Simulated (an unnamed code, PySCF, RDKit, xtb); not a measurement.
# Solving SiH2ClOF, step by step, part 2 of 2

Given the formula SiH2ClOF and nothing else, which arrangement of the atoms is the most stable in the gas at 400 K, and what are its properties?

xtb, the unnamed code and PySCF; isolated molecules.

## (13) Electronic excitations (TD-PBE0/def2-SVPD)

An in-house driver calls PySCF's response routines at TD-PBE0/def2-SVPD; it has no typed input.

The log of the run:

```text
coarse grid: 6664 points
cycle   1  E = -925.1068450816  dE =  3.566e-01  |g| = 7.708e-01  |ddm| = 2.893e+00
cycle   2  E = -924.9618524709  dE =  1.450e-01  |g| = 1.182e+00  |ddm| = 1.690e+00
cycle   3  E = -925.2163131511  dE = -2.545e-01  |g| = 7.281e-02  |ddm| = 9.879e-01
cycle   4  E = -925.2173960548  dE = -1.083e-03  |g| = 3.274e-02  |ddm| = 1.256e-01
cycle   5  E = -925.2176282794  dE = -2.322e-04  |g| = 8.446e-03  |ddm| = 3.800e-02
cycle   6  E = -925.2176398057  dE = -1.153e-05  |g| = 2.802e-03  |ddm| = 9.342e-03
cycle   7  E = -925.2176412890  dE = -1.483e-06  |g| = 4.521e-04  |ddm| = 2.806e-03
final grid: 57232 points
cycle   8  E = -925.3250245655  dE = -8.951e-06  |g| = 4.699e-03  |ddm| = 2.101e-02
cycle   9  E = -925.3250185909  dE =  5.975e-06  |g| = 7.335e-03  |ddm| = 9.827e-03
cycle  10  E = -925.3250288320  dE = -1.024e-05  |g| = 2.680e-04  |ddm| = 5.910e-03
cycle  11  E = -925.3250288461  dE = -1.404e-08  |g| = 1.140e-04  |ddm| = 4.156e-04
cycle  12  E = -925.3250288485  dE = -2.429e-09  |g| = 3.560e-05  |ddm| = 1.164e-04
cycle  13  E = -925.3250288487  dE = -2.060e-10  |g| = 6.733e-06  |ddm| = 3.659e-05
converged SCF energy = -925.3250288487

Static polarisability (au): isotropic 42.004, principal 37.620 40.314 48.077

Singlet excitations
state   eV       nm        f      main configurations
  1   8.3406    148.7   0.02684   H->L 0.85
  2   8.5542    144.9   0.05696   H-1->L 0.80, H-1->L+1 0.10
  3   8.7577    141.6   0.02367   H->L+1 0.90
  4   8.8648    139.9   0.03472   H-1->L+1 0.83
  5   9.0071    137.7   0.00217   H->L+2 0.66, H-1->L+2 0.24
  6   9.1696    135.2   0.06486   H-3->L 0.43, H-2->L 0.35, H-1->L+2 0.12
  7   9.2165    134.5   0.01022   H-1->L+2 0.46, H->L+2 0.23, H-2->L 0.12
  8   9.3623    132.4   0.03700   H-3->L 0.43, H-2->L 0.41

Triplet excitations (Tamm-Dancoff, eV): 7.9891 8.1410 8.2719
```

The roots found:

```csv
excited state,energy (eV),strength
1,8.341,0.0268
2,8.554,0.0570
3,8.758,0.0237
4,8.865,0.0347
5,9.007,0.0022
6,9.170,0.0649
7,9.216,0.0102
8,9.362,0.0370
```

## (14) NMR shieldings (GIAO PBE0/pcSseg-1)

An in-house driver calls PySCF's response routines at GIAO PBE0/pcSseg-1; it has no typed input.

The log of the run:

```text
coarse grid: 6664 points
cycle   1  E = -925.4733340520  dE =  3.866e-01  |g| = 8.371e-01  |ddm| = 2.258e+00
cycle   2  E = -925.3344762004  dE =  1.389e-01  |g| = 1.242e+00  |ddm| = 1.274e+00
cycle   3  E = -925.5931089386  dE = -2.586e-01  |g| = 7.144e-02  |ddm| = 7.886e-01
cycle   4  E = -925.5940892390  dE = -9.803e-04  |g| = 3.363e-02  |ddm| = 9.374e-02
cycle   5  E = -925.5942943046  dE = -2.051e-04  |g| = 7.838e-03  |ddm| = 2.944e-02
cycle   6  E = -925.5943025724  dE = -8.268e-06  |g| = 3.421e-03  |ddm| = 6.409e-03
cycle   7  E = -925.5943043577  dE = -1.785e-06  |g| = 4.689e-04  |ddm| = 2.209e-03
final grid: 57232 points
cycle   8  E = -925.6307142974  dE = -1.576e-05  |g| = 5.566e-03  |ddm| = 8.736e-03
cycle   9  E = -925.6307087122  dE =  5.585e-06  |g| = 7.722e-03  |ddm| = 7.352e-03
cycle  10  E = -925.6307187595  dE = -1.005e-05  |g| = 6.288e-04  |ddm| = 4.571e-03
cycle  11  E = -925.6307188123  dE = -5.272e-08  |g| = 1.481e-04  |ddm| = 4.224e-04
cycle  12  E = -925.6307188164  dE = -4.149e-09  |g| = 4.094e-05  |ddm| = 1.444e-04
cycle  13  E = -925.6307188166  dE = -2.074e-10  |g| = 1.288e-05  |ddm| = 2.631e-05
converged SCF energy = -925.6307188166

GIAO shielding tensors (ppm)
atom      isotropic    diamagn.    paramagn.     s11        s22        s33       span
  0 Cl     864.177    1148.912    -284.735    750.069    796.014   1046.448    296.379
  1 F      295.704     475.223    -179.518    237.747    281.727    367.639    129.891
  2 O      259.737     385.362    -125.625    216.665    261.391    301.156     84.491
  3 Si     383.479     877.245    -493.766    373.113    382.684    394.641     21.528
  4 H       28.512      29.768      -1.256     21.515     23.300     40.720     19.205
  5 H       26.508      27.287      -0.780     22.695     23.699     33.129     10.435
```

Isotropic shieldings, averaged over atoms that the bond graph makes equivalent (absolute, not shifts):

```csv
atoms,shielding (ppm)
Cl1,864.2
F2,295.7
O3,259.7
Si4,383.5
H5,28.51
H6,26.51
```

## (15) The cation at the same geometry (PBE0/def2-TZVPD)

File input.yaml:

```yaml
crystal:
  periodic: [false, false, false]
  atoms:
    - symbol: Cl
      position_ang: [0.311546, -2.762965, -0.962123]
    - symbol: F
      position_ang: [-0.806874, -0.108390, -0.376463]
    - symbol: O
      position_ang: [-2.404742, -1.677452, -1.826472]
    - symbol: Si
      position_ang: [-1.352124, -1.606811, -0.587242]
    - symbol: H
      position_ang: [-2.115684, -1.557478, -2.734214]
    - symbol: H
      position_ang: [-2.025843, -2.066773, 0.623322]
basis:
  gaussian: {orbitals: def2-TZVPD}
total_charge: 1
magnetization: {spin_polarized: true, initial_magnetization: 1}
hamiltonian: {xc: pbe0}
```

The run is started by

```sh
dft run input.yaml --threads 2 --pin off --max-ram 4350MiB --events-out events.jsonl --progress --plain --runs-dir runs
```

The log of the run:

```text
Warning: RAYON_NUM_THREADS=2 ignored (pool sized by the plan → 2); use --threads N
Functional definition: PBE0
  name "PBE0"
  parameter a = 0.25
  parameter kappa = 0.804
  parameter beta = 0.06672455060314922
  exchange = (1 - a)*pbe_x(kappa = kappa, mu = beta*pi^2/3) + a*exact_x
  correlation = pbe_c(beta = beta)
1087 factors; their error is unknown
mean field evaluation 1: about -25166.0825 eV, gradient 6.7e1 eV
mean field evaluation 2: about -25102.0674 eV, gradient 1.4e2 eV
mean field evaluation 4: about -25173.0388 eV, gradient 3.6e1 eV
mean field evaluation 8: about -25179.9695 eV, gradient 7.6e-1 eV
mean field evaluation 16: about -25180.1192 eV, gradient 6.2e-2 eV
mean field evaluation 32: about -25180.1331 eV, gradient 2.4e0 eV
mean field -25180.16886141 eV, -925.3541379255 hartree, gradient 6.2e-6 eV, S^2 0.759033; 6 other end points of the search recorded, 0 dependent functions left out
reference -25180.16890207 eV, -925.3541394195 hartree; 25, 24 occupied and 162, 163 virtual orbitals, 1087 factors
Total energy: -25180.16890207 eV, -925.3541394195 hartree
```

Run time: 42 s. Hardware: 2 threads of Intel Xeon at 2.50GHz (Skylake/Cascade Lake), shared host; peak memory 0.76 GiB.

Difference from the parent: 11.97 eV.

## (16) The anion at the same geometry (PBE0/def2-TZVPD)

File input.yaml:

```yaml
crystal:
  periodic: [false, false, false]
  atoms:
    - {symbol: Cl, position_ang: [0.311546, -2.762965, -0.962123]}
    - {symbol: F, position_ang: [-0.806874, -0.108390, -0.376463]}
    - {symbol: O, position_ang: [-2.404742, -1.677452, -1.826472]}
    - {symbol: Si, position_ang: [-1.352124, -1.606811, -0.587242]}
    - {symbol: H, position_ang: [-2.115684, -1.557478, -2.734214]}
    - {symbol: H, position_ang: [-2.025843, -2.066773, 0.623322]}
basis:
  gaussian:
    orbitals: def2-TZVPD
magnetization:
  spin_polarized: true
  initial_magnetization: 1
total_charge: -1
scf:
  lower_state_search: off
hamiltonian:
  xc: {name: PBE0}
```

The run is started by

```sh
dft run input.yaml --threads 2 --pin off --max-ram 4350MiB --events-out events.jsonl --progress --plain --runs-dir runs
```

The log of the run, cut to the lines that bear on the results:

```text
Warning: RAYON_NUM_THREADS=2 ignored (pool sized by the plan → 2); use --threads N
Functional definition: PBE0
  name "PBE0"
[...]
1087 factors; their error is unknown
[...]
mean field -25191.39127530 eV, -925.7665540289 hartree, gradient 1.4e-6 eV, S^2 0.750164; 0 other end points of the search recorded, 0 dependent functions left out
reference -25191.39130403 eV, -925.7665550848 hartree; 26, 25 occupied and 161, 162 virtual orbitals, 1087 factors
Total energy: -25191.39130403 eV, -925.7665550848 hartree
Checks for a lower state left out: stability, starts, cluster_reference, orbital_swaps, neighbouring_geometries, increment
```

Wall time 9.9 s (2 threads of Intel Xeon at 2.50GHz (Skylake/Cascade Lake), shared host); peak memory 0.49 GiB.

Parent less the species with the added electron: -0.75 eV. The extra electron isn't bound at this geometry, so the number measures the basis, not the molecule.

## (17) The triplet at the same geometry (PBE0/def2-TZVPD)

Edit input.yaml of step 16 so:

```diff
@@ -14,6 +14,3 @@
   spin_polarized: true
-  initial_magnetization: 1
-total_charge: -1
-scf:
-  lower_state_search: off
+  initial_magnetization: 2
 hamiltonian:
```

The run is started by

```sh
dft run input.yaml --threads 2 --pin off --max-ram 4350MiB --events-out events.jsonl --progress --plain --runs-dir runs
```

The log of the run:

```text
Warning: RAYON_NUM_THREADS=2 ignored (pool sized by the plan → 2); use --threads N
Functional definition: PBE0
  name "PBE0"
  parameter a = 0.25
  parameter kappa = 0.804
  parameter beta = 0.06672455060314922
  exchange = (1 - a)*pbe_x(kappa = kappa, mu = beta*pi^2/3) + a*exact_x
  correlation = pbe_c(beta = beta)
1087 factors; their error is unknown
mean field evaluation 1: about -25174.9810 eV, gradient 4.8e1 eV
mean field evaluation 2: about -25113.4856 eV, gradient 1.2e2 eV
mean field evaluation 4: about -25175.8834 eV, gradient 3.9e1 eV
mean field evaluation 8: about -25183.8733 eV, gradient 5.5e0 eV
mean field evaluation 16: about -25184.2004 eV, gradient 2.7e-1 eV
mean field evaluation 32: about -25183.9442 eV, gradient 4.2e0 eV
mean field -25184.25816249 eV, -925.5044169683 hartree, gradient 1.1e-5 eV, S^2 2.008977; 6 other end points of the search recorded, 0 dependent functions left out
reference -25184.25820791 eV, -925.5044186374 hartree; 26, 24 occupied and 161, 163 virtual orbitals, 1087 factors
Total energy: -25184.25820791 eV, -925.5044186374 hartree
```

Wall time 30 s (2 threads of Intel Xeon at 2.50GHz (Skylake/Cascade Lake), shared host); peak memory 0.57 GiB.

It lies 7.88 eV above the singlet.

## (18) Stability of the closed-shell solution (PBE0/def2-SVP)

File input.py:

```python
from pyscf import gto, dft

system = gto.M(
    atom=[
    ('Cl', (0.311546, -2.762965, -0.962123)),
    ('F', (-0.806874, -0.108390, -0.376463)),
    ('O', (-2.404742, -1.677452, -1.826472)),
    ('Si', (-1.352124, -1.606811, -0.587242)),
    ('H', (-2.115684, -1.557478, -2.734214)),
    ('H', (-2.025843, -2.066773, 0.623322)),
],
    verbose=3,
    max_memory=3100,
    basis='def2-svp',
    spin=0,
)

mf = dft.RKS(system, xc='pbe0')
mf = mf.density_fit(auxbasis='def2-universal-jkfit')
mf.grids.level = 3
mf.max_cycle = 100
mf.kernel()
if not mf.converged:
    mf = mf.newton().run(mf.mo_coeff, mf.mo_occ)

etot = mf.e_tot
print('E(%s) = %.9f' % ('PBE0', etot))
mo_i, mo_e, stable_i, stable_e = mf.stability(internal=True, external=True, return_status=True)
print('stable: internal', stable_i, 'external', stable_e)
```

The run is started by

```sh
OMP_NUM_THREADS=2 python input.py
```

The log of the run:

```text
converged SCF energy = -925.296741678447
E(PBE0) = -925.296741678
<class 'pyscf.df.df_jk.DFRKS'> wavefunction is stable in the internal stability analysis
<class 'pyscf.df.df_jk.DFRKS'> wavefunction is stable in the real -> complex stability analysis
<class 'pyscf.df.df_jk.DFRKS'> wavefunction is stable in the RHF/RKS -> UHF/UKS stability analysis
stable: internal True external True
```

## (19) What came out

What follows sums up all 2 parts.

| quantity | value |
| --- | --- |
| lowest structure found | O[Si@H](F)Cl, singlet, C1 |
| funnel | 7 starts, 5 minima at GFN2-xTB, 3 screening runs, 2 relaxed, 1 ranked |
| harmonic wavenumbers, lowest and highest (B3LYP-D3(BJ)/6-311G**) | 205 and 3896 cm⁻¹ |
| rotational constants, same geometry | 0.2225, 0.114, 0.08369 cm⁻¹ |
| dipole moment (PBE0/def2-TZVPD) | 1.17 D |
| HOMO energy (PBE0/def2-TZVPD) | -9.57 eV |
| LUMO energy (PBE0/def2-TZVPD) | -0.23 eV |
| HOMO–LUMO gap (PBE0/def2-TZVPD) | 9.33 eV |
| lowest excitation (TD-PBE0/def2-SVPD) | 8.34 eV (f = 0.027) |
| strongest of the states computed, same level | 9.17 eV (f = 0.065) |
| lowest triplet excitation, same level, Tamm-Dancoff | 7.99 eV |
| vertical ionisation energy | 11.97 eV |
| vertical electron affinity | -0.75 eV (unbound: the value depends on the basis) |
| vertical triplet less singlet | +7.88 eV |

What this shows: `O[Si@H](F)Cl` comes out lowest. Only this structure reached the final ranking, so no rival was compared at the last level. Lowest found is not proven lowest: the search is finite, and each finalist counts with one conformer. Patterns outside the rules of the enumeration were met only by chance.
